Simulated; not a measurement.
# Palladium, hcp: r²SCAN0 at the r²SCAN geometry

How do the levels change when part of the exchange is made exact, and what does it cost? Spin polarisation is left out. The geometry was relaxed under r²SCAN beforehand and is kept. Exact exchange is dear, so the k-mesh is coarse, and r²SCAN is run on the same mesh for comparison.

Program: an electronic-structure code. Level of theory: DFT, plane waves (500 eV) with PBE-made PAW files, scalar-relativistic; functionals as named at each step. These are calculated values, not measurements.

### 1 The structure to begin with

Symmetry: P6_3/mmc, No. 194, hexagonal system. The conventional cell has a = 2.747 Å, b = 2.747 Å, c = 4.598 Å, α = 90.00°, β = 90.00°, γ = 120.00°. Pd (site symmetry -6m2) is surrounded by 12 Pd at 2.75 to 2.79 Å.

Structure file:

```
Pd
1.0
     2.74744    0.00000    0.00000
    -1.37372    2.37935    0.00000
     0.00000    0.00000    4.59759
Pd
2
Direct
  0.33333 0.66667 0.25000
  0.66667 0.33333 0.75000
```

### 2 r²SCAN, coarse mesh

The run with r²SCAN.

File input.yaml:

```yaml
crystal:
  lattice:
    - [2.7474423288, 0.0, 0.0]
    - [-1.3737211644, 2.3793548522, 0.0]
    - [0.0, 0.0, 4.5975913566]
  atoms:
    - { symbol: Pd, position: [0.3333333333, 0.6666666667, 0.25] }
    - { symbol: Pd, position: [0.6666666667, 0.3333333333, 0.75] }
hamiltonian:
  xc: r2scan
  pseudopotentials:
    kind: paw
    paw:
      Pd: "pseudopotentials/Pd.paw"
basis:
  ecutwfc: 500
  fft_grid_basis: typed
kpoints:
  mp_grid: { grid: [7, 7, 4], shift: [0, 0, 0] }
magnetization:
  spin_polarized: false
scf:
  occupations: { method: fermi_dirac, width: 0.1 }
```

Launch:

```console
$ dft run input.yaml --threads 4 --pin off --max-ram 8192MiB --backend cpu --events-out ev --progress --plain --runs-dir out
```

Output (excerpt; [...] marks lines left out):

```text
Warning: RAYON_NUM_THREADS=4 ignored (pool sized by the plan → 4); use --threads N
[...]
Pseudopotentials: kind: paw
Pseudopotential: Pd, paw, valence charge 18, recommended cutoff 500 eV (meta_gga), <dir>
Functional definition: r2SCAN
[...]
Crystal: 2 atoms, lattice volume = 30.055 Å³
Basis set: ecut = 500 eV, 749 PW (Γ), exchange–correlation on 96×96×144 points (64 copies of the dense FFT grid, shifted against one another)
Bands: 22, of which v1, the nominal top of the filled ones, is band 18 counted from 1 (17 counted from 0)
Symmetry: 24 space group operations
Space group: P63/mmc (ITA 194), of the structure as read, at distance tolerance 3.1e-5 Å
k-points: 24 of 196
[...]
SCF iter   1: F=—  HF=-13971.487056 eV  |F-HF|=—  |Δ(HF+E_count)|=         —  Δρ=2.15e-2  dr2=1.04e-1  dr2_τ=1.68e-2  ethr=1.77e-3  ⟨swp⟩=5.0  Hψ=2185  notcnv=0
[...]
SCF iter   7: F=-13971.496995 eV  HF=-13971.496995 eV  |F-HF|=1.13e-7  |Δ(HF+E_count)|=   1.32e-6  Δρ=1.84e-5  dr2=7.27e-8  dr2_τ=3.27e-9  ethr=2.78e-10  ⟨swp⟩=3.0  Hψ=1252  notcnv=0
[...]
SCF converged after 7 iterations
Free energy (F): -13971.496995 eV
[...]
E sigma→0 (E₀):  -13971.426674 eV
Entropy (-TS):   -0.140642 eV (-70.321 meV/atom)
Fermi energy:    19.150379 eV
[...]
```

Wall time 0.7 s (4 threads of Arm Neoverse V1, shared host); peak memory 0.34 GiB.

### 3 r²SCAN0, coarse mesh

The run with r²SCAN0.

Changes to input.yaml since step 2:

```diff
@@ -9,3 +9,3 @@
 hamiltonian:
-  xc: r2scan
+  xc: r2scan0
   pseudopotentials:
@@ -23 +23,6 @@
   occupations: { method: fermi_dirac, width: 0.1 }
+output:
+  write_density: true
+  write_potential: true
+  elf: true
+  volumetric_format: npy
```

Launch:

```console
$ dft run input.yaml --threads 4 --pin off --max-ram 8192MiB --backend cpu --events-out ev --progress --plain --runs-dir out
```

Output:

```text
Warning: RAYON_NUM_THREADS=4 ignored (pool sized by the plan → 4); use --threads N
Engine: dft, aarch64-unknown-linux-gnu
[... 2 set-up lines as earlier in the session ...]
Functional definition: r2SCAN0
  parameter a = 0.25
  parameter k0 = 0.174
  parameter k1 = 0.065
  parameter a1 = 4.9479
  exchange = (1 - a)*r2scan_x(k0 = k0, k1 = k1, a1 = a1) + a*exact_x
  correlation = r2scan_c
Crystal: 2 atoms, lattice volume = 30.055 Å³
Basis set: ecut = 500 eV, 749 PW (Γ), exchange–correlation on 96×96×144 points (64 copies of the dense FFT grid, shifted against one another)
Bands: 22, of which v1, the nominal top of the filled ones, is band 18 counted from 1 (17 counted from 0)
[... 2 set-up lines as earlier in the session ...]
k-points: 24 of 196
Non-local potential: Pd, projectors of the file, l = 0: 2, l = 1: 2, l = 2: 2, l = 3: 1
PAW form: soft (Blöchl's): semilocal exchange-correlation on the pseudo side does not see the compensation charge
PAW frozen core: Pd, regenerated for the run's functional, and the local potential with it (the file was generated under x = pbe(κ = 0.804, μ = 0.2195149727645171), c = pbe(β = 0.06672455060314922))
PAW one-centre angular grid: Pd, 590 points (default); XC on 160 Gauss nodes
Initial density: superposition of atomic densities (neutral atoms: chi_scale 0, normalization atom), corrected by the library's trained network
Initial wavefunctions: pseudopotential atomic-orbital guess
Functional: x = r2scan, c = r2scan; τ floored in thin density (d = 2e-4 eV/Å³), warm-up for x = 0.75 r2scan + 0.25 exact, c = r2scan; τ floored in thin density (d = 2e-4 eV/Å³)
SCF iter   1: F=—  HF=-13971.486906 eV  |F-HF|=—  |Δ(HF+E_count)|=         —  Δρ=2.07e-2  dr2=9.25e-2  dr2_τ=1.59e-2  ethr=1.77e-3  ⟨swp⟩=9.6  Hψ=2327  notcnv=0
preconditioner: auto → Kerker (q_TF=auto, 2.812 Å⁻¹)  [metal: Δε(μ)=0.040 eV  Ē_g=10.138 eV  σ=0.100 eV  W_gap=0.10  n_scr=10 (ndim 8)  ℏωp=30.3 eV  f_vac=0.000  D(μ)=4.59/eV (n_scr^D=66)]
SCF iter   2: F=—  HF=-13971.497172 eV  |F-HF|=—  |Δ(HF+E_count)|=   1.03e-2  Δρ=9.32e-3  dr2=9.72e-3  dr2_τ=2.15e-3  ethr=2.57e-4  ⟨swp⟩=3.2  Hψ=1162  notcnv=0  defer=1
SCF iter   3: F=—  HF=-13971.499690 eV  |F-HF|=—  |Δ(HF+E_count)|=   2.52e-3  Δρ=4.08e-3  dr2=3.86e-3  dr2_τ=2.10e-4  ethr=2.70e-5  ⟨swp⟩=2.1  Hψ=986  notcnv=0
iter 4 solved again at ethr=6.24e-7 eV; its pass at ethr=1.07e-5 eV (dr2=2.25e-4 eV) is discarded
SCF iter   4: F=—  HF=-13971.499475 eV  |F-HF|=—  |Δ(HF+E_count)|=   2.15e-4  Δρ=9.00e-4  dr2=2.23e-4  dr2_τ=8.48e-6  ethr=6.24e-7  ⟨swp⟩=2.3  Hψ=2022  notcnv=0
SCF iter   5: F=—  HF=-13971.499593 eV  |F-HF|=—  |Δ(HF+E_count)|=   1.18e-4  Δρ=3.03e-4  dr2=1.55e-5  dr2_τ=1.79e-6  ethr=6.20e-7  ⟨swp⟩=3.0  Hψ=1233  notcnv=0
SCF iter   6: F=—  HF=-13971.499605 eV  |F-HF|=—  |Δ(HF+E_count)|=   1.21e-5  Δρ=8.75e-5  dr2=1.59e-6  dr2_τ=6.88e-8  ethr=4.30e-8  ⟨swp⟩=3.0  Hψ=1099  notcnv=0
SCF iter   7: F=—  HF=-13971.499607 eV  |F-HF|=—  |Δ(HF+E_count)|=   2.11e-6  Δρ=2.82e-5  dr2=1.92e-7  dr2_τ=5.80e-9  ethr=4.41e-9  ⟨swp⟩=3.0  Hψ=1146  notcnv=0
SCF iter   8: F=—  HF=-13971.499608 eV  |F-HF|=—  |Δ(HF+E_count)|=   2.79e-7  Δρ=5.84e-6  dr2=5.57e-9  dr2_τ=3.27e-10  ethr=5.33e-10  ⟨swp⟩=3.0  Hψ=1235  notcnv=0
SCF iter   9: F=-13971.499608 eV  HF=-13971.499608 eV  |F-HF|=3.82e-10  |Δ(HF+E_count)|=   8.77e-9  Δρ=1.41e-6  dr2=2.33e-10  dr2_τ=2.41e-11  ethr=1.55e-11  ⟨swp⟩=3.0  Hψ=1280  notcnv=0
SCF 1 converged in 9 iterations: F = -13971.499608 eV  dr2 = 2.33e-10
Initial density: handed on by an earlier stage of this run
Initial wavefunctions: those handed on with the density
Functional: x = 0.75 r2scan + 0.25 exact, c = r2scan; τ floored in thin density (d = 2e-4 eV/Å³)
Frozen-core exchange: fock
[... 2 lines left out ...]
preconditioner: auto → Kerker (q_TF=auto, 2.812 Å⁻¹)  [metal: Δε(μ)=0.068 eV  Ē_g=12.005 eV  σ=0.100 eV  W_gap=0.17  n_scr=10 (ndim 8)  ℏωp=30.3 eV  f_vac=0.000  D(μ)=3.02/eV (n_scr^D=36)]
[... 5 lines left out ...]
SCF 2 converged in 6 iterations: F = -13968.748013 eV  dr2 = 4.06e-8
hybrid outer 1: dexx = +2.818e-2 eV, tail = 2.61e-2 eV
Frozen-core exchange: fock
[... 1 line left out ...]
preconditioner: auto → Kerker (q_TF=auto, 2.812 Å⁻¹)  [metal: Δε(μ)=0.128 eV  Ē_g=12.011 eV  σ=0.100 eV  W_gap=0.30  n_scr=10 (ndim 8)  ℏωp=30.3 eV  f_vac=0.000  D(μ)=2.37/eV (n_scr^D=22)]
[... 5 lines left out ...]
SCF 3 stopped early in 5 iterations: F = -13968.791681 eV  dr2 = 7.11e-4
hybrid outer 2: dexx = +1.624e-2 eV, tail = 3.70e-2 eV, Δε = 3.49e-1 eV (about 1.12e-1 eV left of the loop's levels)
Frozen-core exchange: fock
[... 1 line left out ...]
preconditioner: auto → Kerker (q_TF=auto, 2.812 Å⁻¹)  [metal: Δε(μ)=0.243 eV  Ē_g=12.016 eV  σ=0.100 eV  W_gap=0.44  n_scr=10 (ndim 8)  ℏωp=30.3 eV  f_vac=0.000  D(μ)=1.73/eV (n_scr^D=22)]
[... 11 lines left out ...]
SCF 4 stopped early in 11 iterations: F = -13968.794152 eV  dr2 = 3.23e-7
hybrid outer 3: dexx = +7.182e-3 eV, tail = 5.81e-6 eV, Δε = 3.03e-1 eV (about 3.97e-2 eV left of the loop's levels)
Frozen-core exchange: fock
[... 1 line left out ...]
preconditioner: auto → none  [insulator: Δε(μ)=0.331 eV  Ē_g=11.960 eV  σ=0.100 eV  W_gap=0.62  n_scr=10 (ndim 8)  ℏωp=30.3 eV  f_vac=0.000  D(μ)=1.48/eV (n_scr^D=22)]
[... 33 lines left out ...]
SCF 5 stopped early in 32 iterations: F = -13968.795362 eV  dr2 = 1.70e-5
hybrid outer 4: dexx = +2.355e-2 eV, tail = inf eV, Δε = 3.53e-1 eV (about 2.14e-1 eV left of the loop's levels)
Frozen-core exchange: fock
[... 1 line left out ...]
preconditioner: auto → Kerker (q_TF=auto, 2.812 Å⁻¹)  [metal: Δε(μ)=0.206 eV  Ē_g=11.849 eV  σ=0.100 eV  W_gap=0.47  n_scr=10 (ndim 8)  ℏωp=30.3 eV  f_vac=0.000  D(μ)=1.16/eV (n_scr^D=8)]
[... 17 lines left out ...]
SCF iter  18: F=—  HF=-13968.797385 eV  |F-HF|=—  |Δ(HF+E_count)|=   4.34e-6  Δρ=3.43e-5  dr2=6.35e-7  dr2_τ=2.10e-8  ethr=5.69e-11  ⟨swp⟩=4.0  Hψ=1584  notcnv=0
SCF iter  19: F=—  HF=-13968.797386 eV  |F-HF|=—  |Δ(HF+E_count)|=   1.19e-6  Δρ=2.36e-5  dr2=1.07e-7  dr2_τ=7.10e-10  ethr=5.69e-11  ⟨swp⟩=3.5  Hψ=1446  notcnv=0  defer=2
iter 20 solved again at ethr=1.33e-12 eV; its pass at ethr=5.69e-11 eV (dr2=4.78e-10 eV) is discarded
SCF iter  20: F=-13968.797386 eV  HF=-13968.797386 eV  |F-HF|=1.76e-10  |Δ(HF+E_count)|=   7.42e-8  Δρ=1.88e-6  dr2=1.35e-9  dr2_τ=3.24e-10  ethr=1.33e-12  ⟨swp⟩=2.0  Hψ=2427  notcnv=0
SCF 6 converged in 20 iterations: F = -13968.797386 eV  dr2 = 1.35e-9
hybrid outer 5: dexx = +1.755e-2 eV, tail = inf eV, Δε = 3.49e-1 eV (about 9.79e-1 eV left of the loop's levels)
Frozen-core exchange: fock
SCF iter   1: F=—  HF=-13968.797359 eV  |F-HF|=—  |Δ(HF+E_count)|=         —  Δρ=1.14e-5  dr2=6.72e-8  dr2_τ=4.80e-9  ethr=1.74e-8  ⟨swp⟩=3.1  Hψ=1137  notcnv=0
preconditioner: auto → none  [insulator: Δε(μ)=0.400 eV  Ē_g=11.909 eV  σ=0.100 eV  W_gap=0.72  n_scr=10 (ndim 8)  ℏωp=30.3 eV  f_vac=0.000  D(μ)=1.03/eV (n_scr^D=2)]
SCF iter   2: F=—  HF=-13968.797359 eV  |F-HF|=—  |Δ(HF+E_count)|=   7.16e-8  Δρ=6.75e-6  dr2=3.68e-8  dr2_τ=8.24e-10  ethr=5.67e-11  ⟨swp⟩=3.0  Hψ=1266  notcnv=0
SCF iter   3: F=—  HF=-13968.797360 eV  |F-HF|=—  |Δ(HF+E_count)|=   8.96e-8  Δρ=6.09e-6  dr2=1.46e-8  dr2_τ=9.61e-10  ethr=1.75e-11  ⟨swp⟩=3.2  Hψ=1432  notcnv=0
SCF iter   4: F=-13968.797360 eV  HF=-13968.797360 eV  |F-HF|=6.66e-10  |Δ(HF+E_count)|=   1.62e-8  Δρ=2.48e-6  dr2=3.02e-9  dr2_τ=1.94e-10  ethr=1.75e-11  ⟨swp⟩=3.0  Hψ=1373  notcnv=0
SCF 7 converged in 4 iterations: F = -13968.797360 eV  dr2 = 3.02e-9
hybrid outer 6: dexx = +4.206e-7 eV, tail = 4.51e-6 eV, Δε = 2.13e-3 eV (about 2.37e-3 eV left of the loop's levels)
Frozen-core exchange: fock
SCF iter   1: F=—  HF=-13968.797360 eV  |F-HF|=—  |Δ(HF+E_count)|=         —  Δρ=2.74e-6  dr2=2.43e-9  dr2_τ=1.94e-10  ethr=4.42e-10  ⟨swp⟩=3.3  Hψ=1103  notcnv=0
preconditioner: auto → none  [insulator: Δε(μ)=0.399 eV  Ē_g=11.909 eV  σ=0.100 eV  W_gap=0.72  n_scr=10 (ndim 8)  ℏωp=30.3 eV  f_vac=0.000  D(μ)=1.03/eV (n_scr^D=2)]
SCF iter   2: F=-13968.797360 eV  HF=-13968.797360 eV  |F-HF|=1.00e-10  |Δ(HF+E_count)|=   1.21e-9  Δρ=1.17e-6  dr2=8.69e-10  dr2_τ=6.35e-11  ethr=4.09e-12  ⟨swp⟩=3.0  Hψ=1260  notcnv=0
SCF 8 converged in 2 iterations: F = -13968.797360 eV  dr2 = 8.69e-10
hybrid outer 7: dexx = +2.516e-9 eV, tail = 1.98e-8 eV, Δε = 1.47e-4 eV (about 1.17e-3 eV left of the loop's levels)
hybrid SCF converged: 7 outer / 80 inner (+9 warm-up), last move |dexx| = 2.52e-9 eV, tail = 1.98e-8 eV
Stability not checked: this state was not tested for a lower state beside it, because the functional holds exact exchange (a hybrid, or Hartree-Fock), whose exchange loop this test does not read (fock_operator; see scf.lower_state_search)
Free energy (F): -13968.797360 eV
Frozen-core exchange: fock
Harris-Foulkes:  -13968.797360 eV  (|F-HF|=1.00e-10)
Internal energy: -13968.757752 eV  (E = F + TS)
E sigma→0 (E₀):  -13968.777556 eV
Entropy (-TS):   -0.039607 eV (-19.804 meV/atom)
Fermi energy:    18.326443 eV
--- Per-component energies (eV) ---
  E_band       = -410.602887
  E_kinetic    = 1034.828508
  E_local      = -3569.401204  (includes V_loc(G=0)·N_el)
  E_nonlocal   = 435.665316
  E_hartree    = 1455.289553
  E_xc         = -249.083893
  E_vxc        = -355.120234  (∫ρ·V_xc dr)
  E_exx        = -156.707653  (= α·E_x^exact, valence–valence)
  E_paw        = -7457.679490  (= ΣΔE_a)
  E_vpaw       = -577.346364  (= ΣTr[D̂ρ^β])
  E_aug_tail   = 0.000218  (compensation charges beyond the density's cutoff)
  E_vtau       = 23.607807  (kinetic-family band-sum trace: ∫τ·v_τ [+ j·A + Jᵃ·Aᵃ] dr)
  E_ewald      = -5459.973221
  E_core_change = -1.695886  (= ΣΔE_core)
  E_smearing   = -0.039607  (= −TS)
  E_closure    = -0.000000  (closes the sum)
  Σ components = -13968.797360   (vs F -13968.797360, Δ=0.00e0)
--- Band table (eV; the first three rows and the last of 24) ---
  k-point 0: bands = ["-71.7779", "-71.7250", "-35.6524", "-35.4585", "-35.4585", "-35.3884", "-35.3884", "-35.2079", "10.8553", "12.2378", "14.6414", "14.8286", "14.8286", "15.2104", "15.2104", "15.9051", "15.9051", "17.5695", "17.5695", "20.5691", "27.3672"]
  k-point 1: bands = ["-71.7702", "-71.7328", "-35.5873", "-35.4484", "-35.4484", "-35.3987", "-35.3987", "-35.2734", "11.4441", "12.3753", "14.5542", "14.7327", "14.7327", "15.0458", "15.0458", "16.3088", "16.3088", "17.4628", "17.4628", "17.9818", "30.2050"]
  k-point 2: bands = ["-71.7516", "-71.7516", "-35.4308", "-35.4308", "-35.4235", "-35.4235", "-35.4235", "-35.4235", "12.4081", "12.4081", "14.7839", "14.7839", "14.7839", "14.7839", "15.1826", "15.1826", "16.9943", "16.9943", "16.9943", "16.9943", "34.7908"]
  k-point 23: bands = ["-71.7016", "-71.7016", "-35.7708", "-35.7708", "-35.6563", "-35.6563", "-35.3477", "-35.3477", "13.2224", "13.2224", "14.0987", "14.0987", "14.9335", "14.9335", "15.9126", "15.9126", "17.9239", "17.9239", "25.6100", "25.6100", "30.7411"]
  guard bands above this table: 1 of the run's 22 bands, where the rule asks 2: the bands that hold charge and the lowest empty level above them stay in the table. The solve was not asked for them (output.publish_guard_bands: true or output.eigenvalues: true publishes all)
```

It took 19 s on 4 threads of Arm Neoverse V1, shared host; peak memory 1.2 GiB.

Density in a lattice plane of the grid's cell (edges 2.75 and 4.60 Å, at 0.333 of the third edge), which holds Pd.

Ten even steps from '0' (0.18 e/Å³) to '9' (13.42 e/Å³):
```
00000000000000
00000001222100
00000013566420
00000025899741
00000036999852
00000025899741
00000013566420
00000001222100
00000000000000
00000000000000
00000000000000
00000000000000
00000000000000
00110000000000
01111000000000
00110000000000
00000000000000
00000000000000
00000000000000
00000000000000
```
Columns run along the first of these edges and rows up along the second, over one cell in 14 and 20 even steps from the bottom left corner. Atoms in the plane (fractional): Pd at (0.67, 0.75).

ELF in the same plane.

Values, 12 rows by 8 columns:
```
0.19 0.16 0.17 0.22 0.39 0.46 0.44 0.33
0.29 0.18 0.19 0.37 0.55 0.47 0.50 0.52
0.34 0.19 0.21 0.42 0.51 0.28 0.35 0.52
0.28 0.18 0.19 0.37 0.55 0.47 0.50 0.52
0.19 0.16 0.17 0.23 0.38 0.44 0.43 0.33
0.15 0.16 0.15 0.15 0.18 0.20 0.19 0.17
0.19 0.22 0.22 0.18 0.17 0.18 0.18 0.17
0.28 0.37 0.36 0.26 0.18 0.19 0.18 0.19
0.34 0.43 0.41 0.30 0.19 0.19 0.18 0.20
0.29 0.37 0.36 0.26 0.18 0.19 0.18 0.19
0.19 0.22 0.21 0.18 0.17 0.18 0.18 0.17
0.15 0.15 0.15 0.15 0.17 0.19 0.18 0.16
```
Columns run along the first of these edges and rows up along the second, over one cell in 8 and 12 even steps from the bottom left corner. Atoms in the plane (fractional): Pd at (0.67, 0.75).

Both are smooth fields of the valence electrons: close to the nuclei they are not physical.

### 4 Side by side

```
functional               gap on the mesh  Fermi energy (eV)  SCF cycles  exchange loops  CPU time
    r²SCAN  none (levels filled in part)             19.150           7               -     2.1 s
   r²SCAN0  none (levels filled in part)             18.326          89               7      71 s
```

### 5 Summary of results

| quantity | value |
| --- | --- |
| r²SCAN: gap | none (levels filled in part) |
| r²SCAN0: gap | none (levels filled in part) |
| r²SCAN0: SCF cycles, exchange loops | 89, 7 |
| r²SCAN0: CPU time over that of r²SCAN | 33 |

In words: Neither r²SCAN nor r²SCAN0 shows a clean gap on this mesh. r²SCAN0 cost 33 times the CPU time of r²SCAN. r²SCAN0 needed 7 outer loops of the exchange operator. The total energies in the logs cannot be compared from one functional to another.
